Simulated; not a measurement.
# TeW: magnetic states

The task, for TeW: relax the cell, then find which magnetic order is lowest, then follow the energy without spin against volume.

Computed with an electronic-structure code (DFT PBEsol, scalar-relativistic, plane waves, PAW, unless a step's input says otherwise).

## Step 1: The starting structure

The structure is hexagonal, space group P6_3/mmc (No. 194). Conventional cell: a = 3.904 Å, b = 3.904 Å, c = 6.051 Å, α = 90.00°, β = 90.00°, γ = 120.00°. W (site symmetry -3m) is surrounded by 6 Te at 2.71 Å and 2 W at 3.03 Å. Te (site symmetry -6m2) has 6 W at 2.71 Å as nearest neighbours.

Coordinates:

```xyz
4
Lattice="3.9041 0.0000 0.0000 -1.9520 3.3810 0.0000 0.0000 0.0000 6.0513" Properties=species:S:1:pos:R:3 pbc="T T T"
W     0.0000    0.0000    0.0000
W     0.0000    0.0000    3.0256
Te    0.0000    2.2540    1.5128
Te    1.9520    1.1270    4.5385
```

The structure is invented: a known structure type filled with these elements, not a reported compound.

## Step 2: Quick check of gap, pressure and forces

Input file input.yaml:

```yaml
crystal:
  lattice:
    - [3.9040621473, 0.0, 0.0]
    - [-1.9520310737, 3.3810169975, 0.0]
    - [0.0, 0.0, 6.0512963283]
  atoms:
    - { symbol: W, position: [0.0, 0.0, 0.0], spin: 1.0 }
    - { symbol: W, position: [0.0, 0.0, 0.5], spin: 1.0 }
    - { symbol: Te, position: [0.3333333333, 0.6666666667, 0.25] }
    - { symbol: Te, position: [0.6666666667, 0.3333333333, 0.75] }
basis:
  ecutwfc: 420
kpoints:
  mp_grid: { grid: [6, 6, 4] }
hamiltonian:
  xc: pbesol
scf:
  occupations: { method: gaussian, width: 0.1 }
  lower_state_search: "off"
output:
  forces: true
  stress: true
  eigenvalues: true
  populations: true
magnetization:
  spin_polarized: true
```

Run with:

```sh
$ dft run input.yaml --threads 1 --pin off --max-ram 2560MiB --backend cpu --events-out ev --progress --plain --runs-dir out
```

Standard output (excerpt; [...] marks lines left out):

```text
[...]
SCF converged after 17 iterations
Magnetization: 0.0000 μB (30.0000 up, 30.0000 down)
Absolute magnetization: 0.0000 μB (∫|ρ↑−ρ↓|, with the PAW one-centre terms)
Spin contamination: 0.0000 ħ² per cell (⟨S²⟩ above its minimum at these occupations)
Per-site moments (μB) at R_I (Å): [(2.2966465584515248e-6, 1.1197839442568478), (2.296646558307617e-6, 1.1197839442568478), (3.5044673406132707e-7, 1.1197839442568478), (3.5044673404170666e-7, 1.1197839442568478)]
Free energy (F): -34312.258928 eV
[...]
E sigma→0 (E₀):  -34312.244278 eV
Entropy (-TS):   -0.029299 eV (-7.325 meV/atom)
Fermi energy:    17.765240 eV
[...]
--- Forces (eV/Å), atoms counted from 1 ---
  atom   1  W      0.00000000    -0.00000000    -0.00000000
  atom   2  W      0.00000000     0.00000000     0.00000000
  atom   3  Te     0.00000000     0.00000000     0.00000000
  atom   4  Te    -0.00000000    -0.00000000    -0.00000000
[...]
--- Stress (GPa, compression-positive) ---
        8.454630      -0.000000       0.000000
       -0.000000       8.454630      -0.000000
        0.000000      -0.000000       0.021745
  P = ⅓ Tr σ = 5.6437 GPa (56.437 kbar)
--- Band table (eV; the first three rows and the last of 42) ---
[...]
--- Löwdin populations: 4 sites ---
  site symbol       q [e]    m [muB]
     0      W     14.1782     0.0000
     1      W     14.1782     0.0000
     2     Te     15.6080     0.0000
     3     Te     15.6080     0.0000
  spilling = 0.007126 (of n_electrons = 60.000000)
```

It took 16 s on 1 thread of Intel Xeon at 2.70GHz, shared host; peak memory 0.45 GiB.

Per atom:

```csv
atom,Löwdin electrons
W1,14.18
W2,14.18
Te3,15.61
Te4,15.61
```

The Löwdin counts miss 0.43 of the 60 electrons, which the atomic orbitals do not span, so they are no charges.

The probe gives pressure 5.6 GPa, largest force 0.00 eV/Å, gap on this mesh none (metal). The gap decides the next run's mesh: 12×12×8 points.

(Part 1 of 3 ends here.)
